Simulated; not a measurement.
# TiP: a trial structure relaxed, part 2 of 2

Where does this trial cell of TiP go when cell and atoms are let free?

DFT PBE, scalar-relativistic, plane waves, PAW. The steps go on from the part before.

## (4) Spin check on a coarse mesh

input.yaml

```yaml
crystal:
  lattice:
    - [2.6764304187, 0.0, 0.0]
    - [0.0, 2.6764304187, 0.0]
    - [0.0, 0.0, 4.879181538]
  atoms:
    - { symbol: Ti, position: [0.5, 0.5, 0.0], spin: 1.0 }
    - { symbol: P, position: [0.5, 0.5, 0.5] }
basis:
  ecutwfc: 420
kpoints:
  mp_grid: { grid: [6, 6, 4] }
hamiltonian:
  xc: pbe
scf:
  occupations: { method: gaussian, width: 0.1 }
  lower_state_search: "off"
output:
  forces: true
  stress: true
  eigenvalues: true
  populations: true
magnetization:
  spin_polarized: true
```

The run is started by

```console
$ dft run input.yaml --threads 1 --pin off --max-ram 2560MiB --backend cpu --events-out ev --progress --plain --runs-dir out
```

Output, shortened:

```text
[...]
SCF converged after 19 iterations
Magnetization: -0.0000 μB (8.5000 up, 8.5000 down)
Absolute magnetization: 0.0000 μB (∫|ρ↑−ρ↓|, with the PAW one-centre terms)
Spin contamination: 0.0000 ħ² per cell (⟨S²⟩ above its minimum at these occupations)
Per-site moments (μB) at R_I (Å): [(-8.044536339937187e-6, 1.0063311922125), (7.731859221389518e-7, 1.0063311922125)]
Free energy (F): -3254.914186 eV
[...]
E sigma→0 (E₀):  -3254.909983 eV
Entropy (-TS):   -0.008407 eV (-4.203 meV/atom)
Fermi energy:    10.924887 eV
[...]
--- Forces (eV/Å), atoms counted from 1 ---
  atom   1  Ti     0.00000000    -0.00000000    -0.00000000
  atom   2  P      0.00000000    -0.00000000     0.00000000
[...]
--- Stress (GPa, compression-positive) ---
        0.000207       0.000000       0.000000
        0.000000       0.000207       0.000000
        0.000000       0.000000       0.050725
  P = ⅓ Tr σ = 0.0170 GPa (0.170 kbar)
--- Band table (eV; the first three rows and the last of 60) ---
  k-point 0 ↑: bands = ["-45.8620", "-22.2236", "-21.7177", "-21.7177", "-2.4660", "6.4500", "7.8644", "9.7732", "12.3725", "13.3039", "13.3039", "14.4937", "15.0125"]
[...]
--- Löwdin populations: 2 sites ---
  site symbol       q [e]    m [muB]
     0     Ti     11.6938    -0.0000
     1      P      5.1404     0.0000
  spilling = 0.009755 (of n_electrons = 17.000000)
```

Wall time 3.4 s (1 thread of Arm Neoverse V2, shared host); peak memory 0.28 GiB.

Site by site:

```
atom  Löwdin electrons
 Ti1             11.69
  P2              5.14
```

The Löwdin counts miss 0.17 of the 17 electrons, which the atomic orbitals do not span, so they are no charges.

The same cell is solved with trial moments on Ti. The largest site moment that stays is 0.00 μB and the cell's total 0.00 μB. The workflow keeps spin only above 0.25 μB on a site, so the next run goes without spin.

## (5) Relaxation on the finer mesh

The end of the coarse run is made exact in the group found at a tolerance of 0.06 Å and reduced to its primitive cell.

input.yaml

```yaml
crystal:
  lattice:
    - [2.6764304187, 0.0, 0.0]
    - [0.0, 2.6764304187, 0.0]
    - [0.0, 0.0, 4.879181538]
  atoms:
    - { symbol: Ti, position: [0.5, 0.5, 0.0] }
    - { symbol: P, position: [0.5, 0.5, 0.5] }
basis:
  ecutwfc: 420
kpoints:
  mp_grid: { grid: [20, 20, 12] }
hamiltonian:
  xc: pbe
scf:
  occupations: { method: gaussian, width: 0.1 }
output:
  forces: true
  stress: true
  eigenvalues: true
relax:
  adjacent_minimum: "off"
  f_tol: 0.01
  max_steps: 80
  cell: { stress_tol: 0.05 }
```

The run is started by

```console
$ dft run input.yaml --threads 1 --pin off --max-ram 2560MiB --backend cpu --events-out ev --progress --plain --runs-dir out
```

Output, shortened:

```text
Warning: RAYON_NUM_THREADS=1 ignored (pool sized by the plan → 1); use --threads N
[...]
Pseudopotentials: kind: paw
Pseudopotential: Ti, paw, valence charge 12, recommended cutoff 420 eV (normal), Ti.paw
Pseudopotential: P, paw, valence charge 5, recommended cutoff 420 eV (normal), P.paw
Functional definition: PBE
[...]
Crystal: 2 atoms, lattice volume = 34.951 Å³
Basis set: ecut = 420 eV, 693 PW (Γ), exchange–correlation on 36×36×72 points (8 copies of the dense FFT grid, shifted against one another)
Bands: 13, of which v1, the nominal top of the filled ones, is band 9 counted from 1 (8 counted from 0)
Symmetry: 16 space group operations
Space group: P4/mmm (ITA 123), of the structure as read, at distance tolerance 3.3e-5 Å
k-points: 462 of 4800
[...]
SCF iter   1: F=—  HF=-3254.949375 eV  |F-HF|=—  |Δ(HF+E_count)|=         —  Δρ=5.68e-3  dr2=7.81e-3  ethr=1.77e-3  ⟨swp⟩=5.8  Hψ=35422  notcnv=0
[...]
--- Stress (GPa, compression-positive) ---
       -0.001842      -0.000000       0.000000
       -0.000000      -0.001842       0.000000
        0.000000       0.000000      -0.006465
  P = ⅓ Tr σ = -0.0034 GPa (-0.034 kbar)
--- Band table (eV; the first three rows and the last of 462) ---
  k-point 0: bands = ["-45.7780", "-22.1169", "-21.6285", "-21.6285", "-2.3841", "6.5364", "7.9282", "9.8178", "12.4596", "13.4282", "13.4282", "14.6048", "15.2566"]
[...]
--- Relaxed structure (4 steps of the walk, 4 accepted, 1 SCFs on fresh bases) ---
  F+E_penalty+E_count = -3254.94803576 eV   max|allowed force component| = 3.747e-30 eV/Å   (the final SCF, on the basis selected at the relaxed cell)
  cell:  # Å, volume = 34.6526 Å³
    - [2.6642967638569295, -2.837805661320628e-33, -1.5686759072300136e-32]
    - [-2.837805661320628e-33, 2.6642967638569295, 7.784258584872556e-34]
    - [-2.874095307110346e-32, 1.4190845578857335e-33, 4.881701025485716]
  atoms:
    - { symbol: Ti, position: [0.49999999999999994, 0.49999999999999994, 0.0] }
    - { symbol: P, position: [0.49999999999999994, 0.49999999999999994, 0.4999999999999999] }
```

Run time: 55 s. Hardware: 1 thread of Arm Neoverse V2, shared host; peak memory 0.49 GiB.

Relaxation path:

```csv
step,E - E(step 1) (eV/cell),largest force component (eV/Å),pressure (GPa),volume (Å³)
1,0.0000,0.0000,-0.52,34.95
2,-0.0007,0.0000,-0.04,34.70
3,-0.0008,0.0000,0.02,34.65
4,-0.0008,0.0000,0.00,34.65
5,-0.0008,0.0000,0.00,34.65
```

Step 1 is the start. Step 5 repeats the geometry before it on a plane-wave basis chosen anew for that cell, so its energy need not be comparable with the rows above.

|  | before | after | change |
| --- | --- | --- | --- |
| a (Å) | 2.676 | 2.664 | -0.5 % |
| b (Å) | 2.676 | 2.664 | -0.5 % |
| c (Å) | 4.879 | 4.882 | +0.1 % |
| volume (Å³/atom) | 17.48 | 17.33 | -0.9 % |
| shortest distance (Å) | 2.440 | 2.441 | +0.1 % |
| space group (0.01 Å) | P4/mmm | P4/mmm | same |

Forces and stress were held to the start's 16 operations: a distortion of lower symmetry was not tested.

## (6) Results

The summary covers parts 1 to 2. Changes of volume or cell count from the first structure of part 1.

```
                              quantity                                                                      value
symmetry at the end (tolerance 0.05 Å)                                               space group P4/mmm (No. 123)
                     conventional cell  a = 2.664 Å, b = 2.664 Å, c = 4.882 Å, α = 90.00°, β = 90.00°, γ = 90.00°
                                volume                                                              17.33 Å³/atom
     energy over the elements, black P                                                              +0.20 eV/atom
                       gap on the mesh                                                               none (metal)
```

In words: The symmetry goes from space group P4mm (No. 99) to space group P4/mmm (No. 123), and the volume per atom shrinks by 3.8 % from the first guess. With a positive formation energy it can't be a ground state. No finished test with a distortion of lower symmetry is shown, so the end may be a saddle point. Other magnetic orders were not searched.
